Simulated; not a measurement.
# HgGe3: optical response

Aim: for HgGe3, relax the cell, tighten the relaxation for response calculations, get the dielectric function and derive Seebeck coefficients and conductivity over τ.

Computed with an electronic-structure code (DFT PBE, scalar-relativistic, plane waves, PAW, unless a step's input says otherwise).

**1. The structure to begin with**

It takes space group Pm-3m (No. 221, cubic). Conventional cell: a = 3.512 Å, b = 3.512 Å, c = 3.512 Å, α = 90.00°, β = 90.00°, γ = 90.00°. Around Ge (site symmetry 4/mmm) lie 8 Ge at 2.48 Å and 4 Hg at 2.48 Å. Hg (site symmetry m-3m) is surrounded by 12 Ge at 2.48 Å.

Coordinates:

```cif
data_structure
_symmetry_space_group_name_H-M 'P 1'
_symmetry_Int_Tables_number 1
_cell_length_a 3.5120
_cell_length_b 3.5120
_cell_length_c 3.5120
_cell_angle_alpha 90.000
_cell_angle_beta 90.000
_cell_angle_gamma 90.000
_cell_volume 43.32
loop_
_atom_site_label
_atom_site_type_symbol
_atom_site_fract_x
_atom_site_fract_y
_atom_site_fract_z
_atom_site_occupancy
Ge1 Ge 0.00000 0.50000 0.50000 1
Ge2 Ge 0.50000 0.00000 0.50000 1
Ge3 Ge 0.50000 0.50000 0.00000 1
Hg1 Hg 0.00000 0.00000 0.00000 1
```

This is a trial structure built by rule; it need not be a known or stable form of this composition.

**2. A first look at the start**

Contents of input.yaml:

```yaml
crystal:
  lattice:
    - [3.5120039216, 0.0, 0.0]
    - [0.0, 3.5120039216, 0.0]
    - [0.0, 0.0, 3.5120039216]
  atoms:
    - { symbol: Ge, position: [0.0, 0.5, 0.5] }
    - { symbol: Ge, position: [0.5, 0.0, 0.5] }
    - { symbol: Ge, position: [0.5, 0.5, 0.0] }
    - { symbol: Hg, position: [0.0, 0.0, 0.0] }
basis:
  ecutwfc: 420
kpoints:
  mp_grid: { grid: [6, 6, 6] }
hamiltonian:
  xc: pbe
scf:
  occupations: { method: gaussian, width: 0.1 }
output:
  forces: true
  stress: true
  eigenvalues: true
```

Log (excerpt; [...] marks lines left out):

```text
[...]
SCF converged after 7 iterations
Free energy (F): -26683.921624 eV
[...]
E sigma→0 (E₀):  -26683.914806 eV
Entropy (-TS):   -0.013636 eV (-3.409 meV/atom)
Fermi energy:    27.101653 eV
[...]
--- Forces (eV/Å), atoms counted from 1 ---
  atom   1  Ge     0.00000000    -0.00000000     0.00000000
  atom   2  Ge     0.00000000    -0.00000000    -0.00000000
  atom   3  Ge     0.00000000    -0.00000000     0.00000000
  atom   4  Hg    -0.00000000     0.00000000    -0.00000000
[...]
--- Stress (GPa, compression-positive) ---
      192.487899       0.000000       0.000000
       -0.000000     192.487899       0.000000
        0.000000       0.000000     192.487899
  P = ⅓ Tr σ = 192.4879 GPa (1924.879 kbar)
--- Band table (eV; the first three rows and the last of 20) ---
[...]
```

Wall time 0.97 s (1 thread of an x86-64 CPU, shared host); peak memory 0.38 GiB.

Read-out: pressure 192.5 GPa, largest force 0.00 eV/Å, gap on this mesh none (metal). Stress or forces are large, so a loose relaxation on a coarse mesh comes first.

**3. A loose first relaxation**

Changes to input.yaml since step 2:

```diff
@@ -22 +22,6 @@
   eigenvalues: true
+relax:
+  adjacent_minimum: "off"
+  f_tol: 0.05
+  max_steps: 80
+  cell: { stress_tol: 0.5 }
```

Log:

```text
Warning: RAYON_NUM_THREADS=1 ignored (pool sized by the plan → 1); use --threads N
Engine: dft, x86_64-unknown-linux-gnu
Pseudopotentials: kind: paw
Pseudopotential: Ge, paw, valence charge 14, recommended cutoff 420 eV (normal), Ge.paw
Pseudopotential: Hg, paw, valence charge 20, recommended cutoff 420 eV (normal), Hg.paw
Functional definition: PBE
  parameter kappa = 0.804
  parameter beta = 0.06672455060314922
  exchange = pbe_x(kappa = kappa, mu = beta*pi^2/3)
  correlation = pbe_c(beta = beta)
Crystal: 4 atoms, lattice volume = 43.318 Å³
Basis set: ecut = 420 eV, 847 PW (Γ), exchange–correlation on 48×48×48 points (8 copies of the dense FFT grid, shifted against one another)
Bands: 38, of which v1, the nominal top of the filled ones, is band 31 counted from 1 (30 counted from 0)
Symmetry: 48 space group operations
Space group: Pm-3m (ITA 221), of the structure as read, at distance tolerance 3.5e-5 Å
k-points: 20 of 216
Non-local potential: Ge, projectors of the file, l = 0: 2, l = 1: 2, l = 2: 3, l = 3: 1
Non-local potential: Hg, projectors of the file, l = 0: 3, l = 1: 2, l = 2: 2, l = 3: 1
PAW form: soft (Blöchl's): semilocal exchange-correlation on the pseudo side does not see the compensation charge
PAW one-centre angular grid: Ge, 590 points (default); XC on 64 Gauss nodes
PAW one-centre angular grid: Hg, 590 points (default); XC on 64 Gauss nodes
Initial density: superposition of atomic densities (neutral atoms: chi_scale 0, normalization atom), corrected by the library's trained network
Initial wavefunctions: pseudopotential atomic-orbital guess
Functional: x = pbe(κ = 0.804, μ = 0.2195149727645171), c = pbe(β = 0.06672455060314922)
SCF iter   1: F=—  HF=-26683.926966 eV  |F-HF|=—  |Δ(HF+E_count)|=         —  Δρ=6.20e-3  dr2=1.75e-2  ethr=1.77e-3  ⟨swp⟩=5.5  Hψ=2778  notcnv=0  defer=2
preconditioner: auto → Kerker (q_TF=auto, 2.896 Å⁻¹)  [metal: Δε(μ)=0.053 eV  Ē_g=23.582 eV  σ=0.100 eV  W_gap=0.28  n_scr=18 (ndim 8)  ℏωp=41.5 eV  f_vac=0.000  D(μ)=2.74/eV (n_scr^D=26)]
SCF iter   2: F=—  HF=-26683.923716 eV  |F-HF|=—  |Δ(HF+E_count)|=   3.25e-3  Δρ=3.33e-3  dr2=5.70e-3  ethr=2.82e-5  ⟨swp⟩=1.3  Hψ=946  notcnv=0  defer=2
SCF iter   3: F=—  HF=-26683.921759 eV  |F-HF|=—  |Δ(HF+E_count)|=   1.96e-3  Δρ=9.20e-4  dr2=5.18e-4  ethr=9.20e-6  ⟨swp⟩=2.0  Hψ=899  notcnv=0  defer=2
SCF iter   4: F=—  HF=-26683.921544 eV  |F-HF|=—  |Δ(HF+E_count)|=   2.15e-4  Δρ=3.69e-4  dr2=5.79e-5  ethr=8.36e-7  ⟨swp⟩=2.0  Hψ=1275  notcnv=0  defer=2
SCF iter   5: F=—  HF=-26683.921625 eV  |F-HF|=—  |Δ(HF+E_count)|=   8.13e-5  Δρ=1.11e-4  dr2=4.32e-6  ethr=9.33e-8  ⟨swp⟩=2.0  Hψ=1275  notcnv=0  defer=2
SCF iter   6: F=—  HF=-26683.921624 eV  |F-HF|=—  |Δ(HF+E_count)|=   1.19e-6  Δρ=2.00e-5  dr2=1.66e-7  ethr=6.96e-9  ⟨swp⟩=2.0  Hψ=1232  notcnv=0  defer=2
SCF iter   7: F=-26683.921624 eV  HF=-26683.921624 eV  |F-HF|=4.01e-9  |Δ(HF+E_count)|=   1.15e-8  Δρ=4.10e-6  dr2=6.54e-9  ethr=1.61e-10  ⟨swp⟩=7.8  Hψ=2896  notcnv=0
SCF 1 converged in 7 iterations: F = -26683.921624 eV  dr2 = 6.54e-9
relax step   1: F+E_penalty+E_count = -26683.92162392 eV  Δ(F+E_penalty+E_count) = +0.000e0 eV  max|allowed force component| = 3.425e-29 eV/Å  Δτ_max = 0.0000 Å  P = +192.488 GPa  Ω = 43.318 Å³  (7 SCF iters, dr2 threshold 1.00e-7 eV, accepted)
Crystal: 4 atoms, lattice volume = 49.967 Å³
Basis set: ecut = 420 eV, 949 PW (Γ), exchange–correlation on 48×48×48 points (8 copies of the dense FFT grid, shifted against one another)
Initial density: handed on by an earlier stage of this run
Initial wavefunctions: those handed on with the density
iter 1 solved again at ethr=4.01e-4 eV; its pass at ethr=3.10e-3 eV (dr2=2.49e-1 eV) is discarded
SCF iter   1: F=—  HF=-26690.059522 eV  |F-HF|=—  |Δ(HF+E_count)|=         —  Δρ=1.53e-2  dr2=2.51e-1  ethr=4.01e-4  ⟨swp⟩=1.2  Hψ=3961  notcnv=0
preconditioner: auto → Kerker (q_TF=auto, 2.828 Å⁻¹)  [metal: Δε(μ)=0.008 eV  Ē_g=22.581 eV  σ=0.100 eV  W_gap=0.05  n_scr=18 (ndim 8)  ℏωp=38.6 eV  f_vac=0.000  D(μ)=2.10/eV (n_scr^D=18)]
SCF iter   2: F=—  HF=-26690.013279 eV  |F-HF|=—  |Δ(HF+E_count)|=   4.62e-2  Δρ=9.02e-3  dr2=8.93e-2  ethr=4.01e-4  ⟨swp⟩=1.9  Hψ=847  notcnv=0
SCF iter   3: F=—  HF=-26689.988880 eV  |F-HF|=—  |Δ(HF+E_count)|=   2.44e-2  Δρ=2.88e-3  dr2=5.60e-3  ethr=1.44e-4  ⟨swp⟩=2.0  Hψ=1067  notcnv=0  defer=7
SCF iter   4: F=—  HF=-26689.986861 eV  |F-HF|=—  |Δ(HF+E_count)|=   2.02e-3  Δρ=1.06e-3  dr2=6.05e-4  ethr=9.04e-6  ⟨swp⟩=2.0  Hψ=1328  notcnv=0  defer=7
SCF iter   5: F=—  HF=-26689.986365 eV  |F-HF|=—  |Δ(HF+E_count)|=   4.96e-4  Δρ=3.17e-4  dr2=5.66e-5  ethr=9.76e-7  ⟨swp⟩=2.0  Hψ=1287  notcnv=0  defer=7
SCF iter   6: F=—  HF=-26689.986384 eV  |F-HF|=—  |Δ(HF+E_count)|=   1.97e-5  Δρ=7.03e-5  dr2=2.17e-6  ethr=9.13e-8  ⟨swp⟩=2.0  Hψ=1370  notcnv=0  defer=7
SCF iter   7: F=-26689.986384 eV  HF=-26689.986384 eV  |F-HF|=4.34e-9  |Δ(HF+E_count)|=   3.98e-7  Δρ=1.30e-5  dr2=5.83e-8  ethr=6.45e-10  ⟨swp⟩=6.9  Hψ=3394  notcnv=0
SCF 2 converged in 7 iterations: F = -26689.986384 eV  dr2 = 5.83e-8
relax step   2: F+E_penalty+E_count = -26689.98638394 eV  Δ(F+E_penalty+E_count) = -6.065e0 eV  max|allowed force component| = 1.311e-29 eV/Å  Δτ_max = 0.0000 Å  P = +108.326 GPa  Ω = 49.967 Å³  energy of the carried Pulay correction = -5.585e-3 eV  (7 SCF iters, dr2 threshold 4.00e-7 eV, accepted)
Crystal: 4 atoms, lattice volume = 57.264 Å³
Basis set: ecut = 420 eV, 1141 PW (Γ), exchange–correlation on 48×48×48 points (8 copies of the dense FFT grid, shifted against one another)
iter 1 solved again at ethr=3.39e-4 eV; its pass at ethr=3.10e-3 eV (dr2=2.10e-1 eV) is discarded
SCF iter   1: F=—  HF=-26693.700497 eV  |F-HF|=—  |Δ(HF+E_count)|=         —  Δρ=1.24e-2  dr2=2.11e-1  ethr=3.39e-4  ⟨swp⟩=1.3  Hψ=4076  notcnv=0
preconditioner: auto → Kerker (q_TF=auto, 2.765 Å⁻¹)  [metal: Δε(μ)=0.031 eV  Ē_g=21.665 eV  σ=0.100 eV  W_gap=0.17  n_scr=18 (ndim 8)  ℏωp=36.1 eV  f_vac=0.000  D(μ)=2.11/eV (n_scr^D=18)]
SCF iter   2: F=—  HF=-26693.658605 eV  |F-HF|=—  |Δ(HF+E_count)|=   4.19e-2  Δρ=7.33e-3  dr2=7.83e-2  ethr=3.39e-4  ⟨swp⟩=1.6  Hψ=808  notcnv=0
SCF iter   3: F=—  HF=-26693.636582 eV  |F-HF|=—  |Δ(HF+E_count)|=   2.20e-2  Δρ=2.80e-3  dr2=6.32e-3  ethr=1.26e-4  ⟨swp⟩=2.6  Hψ=1302  notcnv=0  defer=5
SCF iter   4: F=—  HF=-26693.633779 eV  |F-HF|=—  |Δ(HF+E_count)|=   2.80e-3  Δρ=1.08e-3  dr2=9.22e-4  ethr=1.02e-5  ⟨swp⟩=2.0  Hψ=1335  notcnv=0  defer=5
SCF iter   5: F=—  HF=-26693.633253 eV  |F-HF|=—  |Δ(HF+E_count)|=   5.25e-4  Δρ=3.21e-4  dr2=7.18e-5  ethr=1.49e-6  ⟨swp⟩=2.0  Hψ=1348  notcnv=0  defer=5
SCF iter   6: F=—  HF=-26693.633452 eV  |F-HF|=—  |Δ(HF+E_count)|=   1.99e-4  Δρ=9.39e-5  dr2=4.73e-6  ethr=1.16e-7  ⟨swp⟩=2.0  Hψ=1351  notcnv=0  defer=5
SCF iter   7: F=—  HF=-26693.633450 eV  |F-HF|=—  |Δ(HF+E_count)|=   2.53e-6  Δρ=2.93e-5  dr2=4.05e-7  ethr=7.63e-9  ⟨swp⟩=2.0  Hψ=1351  notcnv=0  defer=5
SCF iter   8: F=-26693.633450 eV  HF=-26693.633450 eV  |F-HF|=1.38e-8  |Δ(HF+E_count)|=   1.27e-7  Δρ=5.60e-6  dr2=1.89e-8  ethr=6.45e-10  ⟨swp⟩=7.2  Hψ=3048  notcnv=0
SCF 3 converged in 8 iterations: F = -26693.633450 eV  dr2 = 1.89e-8
relax step   3: F+E_penalty+E_count = -26693.63344960 eV  Δ(F+E_penalty+E_count) = -3.647e0 eV  max|allowed force component| = 5.193e-29 eV/Å  Δτ_max = 0.0000 Å  P = +56.956 GPa  Ω = 57.264 Å³  energy of the carried Pulay correction = -1.087e-2 eV  (8 SCF iters, dr2 threshold 4.00e-7 eV, accepted)
[... from here on, the SCF cycles and remarks between the steps are left out ...]
relax step   4: F+E_penalty+E_count = -26695.60129836 eV  Δ(F+E_penalty+E_count) = -1.968e0 eV  max|allowed force component| = 2.498e-30 eV/Å  Δτ_max = 0.0000 Å  P = +22.757 GPa  Ω = 65.452 Å³  energy of the carried Pulay correction = -1.598e-2 eV  (7 SCF iters, dr2 threshold 4.00e-7 eV, accepted)
relax step   5: F+E_penalty+E_count = -26696.10576833 eV  Δ(F+E_penalty+E_count) = -5.045e-1 eV  max|allowed force component| = 1.114e-29 eV/Å  Δτ_max = 0.0000 Å  P = +1.523 GPa  Ω = 72.314 Å³  energy of the carried Pulay correction = -1.972e-2 eV  (6 SCF iters, dr2 threshold 4.00e-7 eV, accepted)
relax step   6: F+E_penalty+E_count = -26696.10796733 eV  Δ(F+E_penalty+E_count) = -2.199e-3 eV  max|allowed force component| = 1.415e-29 eV/Å  Δτ_max = 0.0000 Å  P = -0.072 GPa  Ω = 72.862 Å³  energy of the carried Pulay correction = -2.000e-2 eV  (4 SCF iters, dr2 threshold 4.00e-7 eV, accepted)
relax step   7: F+E_penalty+E_count = -26696.68679870 eV  Δ(F+E_penalty+E_count) = -5.788e-1 eV  max|allowed force component| = 9.581e-30 eV/Å  Δτ_max = 0.0000 Å  P = +12.572 GPa  Ω = 72.862 Å³  stress off target by 1.26e1 GPa  SCF on the basis re-selected at this cell (its energy is not comparable with the rows above)  (8 SCF iters)
relax step   8: F+E_penalty+E_count = -26696.94494076 eV  Δ(F+E_penalty+E_count) = -2.581e-1 eV  max|allowed force component| = 4.470e-29 eV/Å  Δτ_max = 0.0000 Å  P = +6.489 GPa  Ω = 77.298 Å³  energy of the carried Pulay correction = -1.693e-3 eV  (6 SCF iters, dr2 threshold 4.00e-7 eV, accepted)
relax step   9: F+E_penalty+E_count = -26697.06421174 eV  Δ(F+E_penalty+E_count) = -1.193e-1 eV  max|allowed force component| = 4.930e-30 eV/Å  Δτ_max = 0.0000 Å  P = +1.136 GPa  Ω = 82.663 Å³  energy of the carried Pulay correction = -4.974e-3 eV  (7 SCF iters, dr2 threshold 4.00e-7 eV, accepted)
relax step  10: F+E_penalty+E_count = -26697.06836073 eV  Δ(F+E_penalty+E_count) = -4.149e-3 eV  max|allowed force component| = 1.016e-29 eV/Å  Δτ_max = 0.0000 Å  P = +0.149 GPa  Ω = 83.898 Å³  energy of the carried Pulay correction = -5.726e-3 eV  (6 SCF iters, dr2 threshold 4.00e-7 eV, accepted)
iter 1 solved again at ethr=3.18e-7 eV; its pass at ethr=3.10e-3 eV (dr2=1.97e-4 eV) is discarded
SCF iter   1: F=—  HF=-26697.028526 eV  |F-HF|=—  |Δ(HF+E_count)|=         —  Δρ=3.19e-3  dr2=1.98e-4  ethr=3.18e-7  ⟨swp⟩=3.0  Hψ=4318  notcnv=0
preconditioner: auto → Kerker (q_TF=auto, 2.594 Å⁻¹)  [metal: Δε(μ)=0.070 eV  Ē_g=19.710 eV  σ=0.100 eV  W_gap=0.36  n_scr=26 (ndim 8)  ℏωp=29.8 eV  f_vac=0.000  D(μ)=1.38/eV (n_scr^D=6)]
SCF iter   2: F=—  HF=-26697.061097 eV  |F-HF|=—  |Δ(HF+E_count)|=   3.26e-2  Δρ=1.62e-3  dr2=4.96e-5  ethr=3.18e-7  ⟨swp⟩=2.0  Hψ=1005  notcnv=0
SCF iter   3: F=—  HF=-26697.072013 eV  |F-HF|=—  |Δ(HF+E_count)|=   1.09e-2  Δρ=7.92e-5  dr2=5.38e-7  ethr=8.00e-8  ⟨swp⟩=2.9  Hψ=1275  notcnv=0
SCF iter   4: F=—  HF=-26697.072026 eV  |F-HF|=—  |Δ(HF+E_count)|=   1.25e-5  Δρ=1.55e-5  dr2=1.04e-7  ethr=8.68e-10  ⟨swp⟩=2.0  Hψ=1310  notcnv=0
SCF iter   5: F=—  HF=-26697.072026 eV  |F-HF|=—  |Δ(HF+E_count)|=   4.44e-7  Δρ=5.67e-6  dr2=2.95e-8  ethr=1.67e-10  ⟨swp⟩=2.0  Hψ=1365  notcnv=0
SCF iter   6: F=—  HF=-26697.072026 eV  |F-HF|=—  |Δ(HF+E_count)|=   1.74e-8  Δρ=2.18e-6  dr2=5.54e-9  ethr=4.76e-11  ⟨swp⟩=1.0  Hψ=760  notcnv=0
SCF iter   7: F=-26697.072026 eV  HF=-26697.072026 eV  |F-HF|=1.09e-11  |Δ(HF+E_count)|=  8.00e-11  Δρ=4.04e-7  dr2=1.54e-10  ethr=6.45e-12  ⟨swp⟩=4.2  Hψ=2214  notcnv=0
SCF 11 converged in 7 iterations: F = -26697.072026 eV  dr2 = 1.54e-10
relax step  11: F+E_penalty+E_count = -26697.07202637 eV  Δ(F+E_penalty+E_count) = -3.666e-3 eV  max|allowed force component| = 1.006e-29 eV/Å  Δτ_max = 0.0000 Å  P = +0.150 GPa  Ω = 83.898 Å³  stress off target by 1.50e-1 GPa  SCF on the basis re-selected at this cell (its energy is not comparable with the rows above)  (7 SCF iters)
basis re-selected at this cell: Δ(F+E_penalty+E_count) = -3.666e-3 eV, ΔP = +0.001 GPa vs the last step (what re-selecting the basis moved, of the pressure what is left beyond the Pulay correction that the steps carried, after the strain that the cell walked since its last selection, with what the two solves' SCF thresholds leave and, on support functions, any second-order correction that the steps lacked; it is no measure of the basis error at this ecutwfc). This SCF's stress stands 1.50e-1 GPa from its target on what of the cell is left free (relax.cell.stress_tol is 5.00e-1 GPa) and its largest allowed force component is 1.01e-29 eV/Å (relax.f_tol is 5.00e-2 eV/Å): within both
SCF converged after 7 iterations
Free energy (F): -26697.072026 eV
Harris-Foulkes:  -26697.072026 eV  (|F-HF|=1.09e-11)
Internal energy: -26697.065132 eV  (E = F + TS)
E sigma→0 (E₀):  -26697.068579 eV
Entropy (-TS):   -0.006894 eV (-1.723 meV/atom)
Fermi energy:    11.704262 eV
--- Per-component energies (eV) ---
  E_band       = -775.561391
  E_kinetic    = 931.908083
  E_local      = -9107.548275  (includes V_loc(G=0)·N_el)
  E_nonlocal   = 1313.556631
  E_hartree    = 3947.826360
  E_xc         = -446.814119
  E_vxc        = -455.160996  (∫ρ·V_xc dr)
  E_paw        = -15989.502461  (= ΣΔE_a)
  E_vpaw       = -1353.972154  (= ΣTr[D̂ρ^β])
  E_aug_tail   = 0.001847  (compensation charges beyond the density's cutoff)
  E_ewald      = -7346.493199
  E_smearing   = -0.006894  (= −TS)
  E_closure    = -0.000000  (closes the sum)
  Σ components = -26697.072026   (vs F -26697.072026, Δ=0.00e0)
--- Forces (eV/Å), atoms counted from 1 ---
  atom   1  Ge    -0.00000000    -0.00000000     0.00000000
  atom   2  Ge     0.00000000     0.00000000    -0.00000000
  atom   3  Ge     0.00000000     0.00000000     0.00000000
  atom   4  Hg     0.00000000     0.00000000     0.00000000
  max |Σ_I F_I| component: 3.13e-29 eV/Å
--- Stress (GPa, compression-positive) ---
        0.150091      -0.000000       0.000000
       -0.000000       0.150091       0.000000
        0.000000       0.000000       0.150091
  P = ⅓ Tr σ = 0.1501 GPa (1.501 kbar)
--- Band table (eV; the first three rows and the last of 20) ---
  k-point 0: bands = ["-103.4558", "-51.8909", "-51.8909", "-51.8909", "-13.2374", "-13.2374", "-13.2374", "-13.2197", "-13.2190", "-13.2190", "-13.1934", "-13.1934", "-13.1934", "-13.1612", "-13.1564", "-13.1564", "-13.1331", "-13.1331", "-13.1331", "-0.4283", "3.9034", "3.9034", "4.6340", "4.6340", "4.6340", "6.7296", "6.7296", "8.2527", "8.2527", "8.2527", "9.5369", "13.8665", "13.8665", "13.8665", "15.8338", "15.8338", "15.8338", "19.1355"]
  k-point 1: bands = ["-103.4558", "-51.8909", "-51.8909", "-51.8909", "-13.2362", "-13.2312", "-13.2312", "-13.2186", "-13.2156", "-13.2154", "-13.1947", "-13.1932", "-13.1932", "-13.1643", "-13.1597", "-13.1562", "-13.1400", "-13.1400", "-13.1331", "-0.2147", "3.7209", "3.9936", "4.5638", "4.5638", "4.6363", "5.6695", "6.6097", "8.4883", "8.5559", "8.5559", "11.0452", "13.4718", "13.4718", "13.4811", "14.6184", "15.4303", "15.4303", "19.2668"]
  k-point 2: bands = ["-103.4558", "-51.8910", "-51.8909", "-51.8909", "-13.2334", "-13.2176", "-13.2152", "-13.2152", "-13.2064", "-13.2053", "-13.1973", "-13.1918", "-13.1918", "-13.1725", "-13.1684", "-13.1582", "-13.1582", "-13.1560", "-13.1331", "0.4110", "2.8010", "4.2061", "4.4374", "4.4374", "4.6410", "4.9443", "6.3332", "8.8550", "9.3808", "9.3808", "12.1204", "12.1204", "12.7374", "12.9173", "14.0214", "15.7395", "15.7395", "18.9018"]
  k-point 19: bands = ["-103.4558", "-51.8910", "-51.8910", "-51.8910", "-13.2261", "-13.2189", "-13.2189", "-13.2189", "-13.2083", "-13.2083", "-13.2083", "-13.1867", "-13.1867", "-13.1640", "-13.1640", "-13.1640", "-13.1480", "-13.1480", "-13.1480", "2.8889", "2.8889", "2.8889", "4.7790", "4.7790", "5.8755", "5.8755", "5.8755", "6.5811", "7.3142", "7.3142", "7.3142", "7.7386", "17.5867", "17.5867", "17.5867", "17.6873", "17.6873", "22.5138"]
--- Relaxed structure (9 steps of the walk, 9 accepted, 2 SCFs on fresh bases) ---
  F+E_penalty+E_count = -26697.07202637 eV   max|allowed force component| = 1.006e-29 eV/Å   (the final SCF, on the basis selected at the relaxed cell)
  cell:  # Å, volume = 83.8983 Å³
    - [4.377750502713386, 1.0657815447455407e-33, -2.182720603638867e-33]
    - [9.30866139787164e-34, 4.377750502713386, -9.308661397871641e-34]
    - [-1.2197556314452491e-33, -8.024708101613483e-34, 4.377750502713386]
  atoms:
    - { symbol: Ge, position: [7.94372668168975e-37, 0.5, 0.5] }
    - { symbol: Ge, position: [0.5, 1.0710642718311944e-36, 0.5] }
    - { symbol: Ge, position: [0.5, 0.5, -4.28425708698493e-37] }
    - { symbol: Hg, position: [4.0789697682444696e-36, -2.64195853694819e-36, 1.4280856957078556e-37] }
```

Run time: 17 s. Hardware: 1 thread of an x86-64 CPU, shared host; peak memory 0.44 GiB.

Step by step:

```
step  energy from step 1 (eV/cell)  largest force component (eV/Å)  pressure (GPa)  volume (Å³)
   1                        0.0000                          0.0000          192.49        43.32
   2                       -6.0648                          0.0000          108.33        49.97
   3                       -9.7118                          0.0000           56.96        57.26
   4                      -11.6797                          0.0000           22.76        65.45
   5                      -12.1841                          0.0000            1.52        72.31
   6                      -12.1863                          0.0000           -0.07        72.86
   7                      -12.7652                          0.0000           12.57        72.86
   8                      -13.0233                          0.0000            6.49        77.30
   9                      -13.1426                          0.0000            1.14        82.66
  10                      -13.1467                          0.0000            0.15        83.90
  11                      -13.1504                          0.0000            0.15        83.90
```

Step 1 is the start. Steps 7, 11 each repeat the geometry before them on a plane-wave basis chosen anew, so the energy can jump there without any move.

|  | before | after | change |
| --- | --- | --- | --- |
| a (Å) | 3.512 | 4.378 | +24.7 % |
| b (Å) | 3.512 | 4.378 | +24.7 % |
| c (Å) | 3.512 | 4.378 | +24.7 % |
| volume (Å³/atom) | 10.83 | 20.97 | +93.7 % |
| shortest distance (Å) | 2.483 | 3.096 | +24.7 % |
| space group (0.01 Å) | Pm-3m | Pm-3m | same |

Forces and stress were held to the start's 48 operations: a distortion of lower symmetry was not tested.

(Continued in part 2 of 2.)
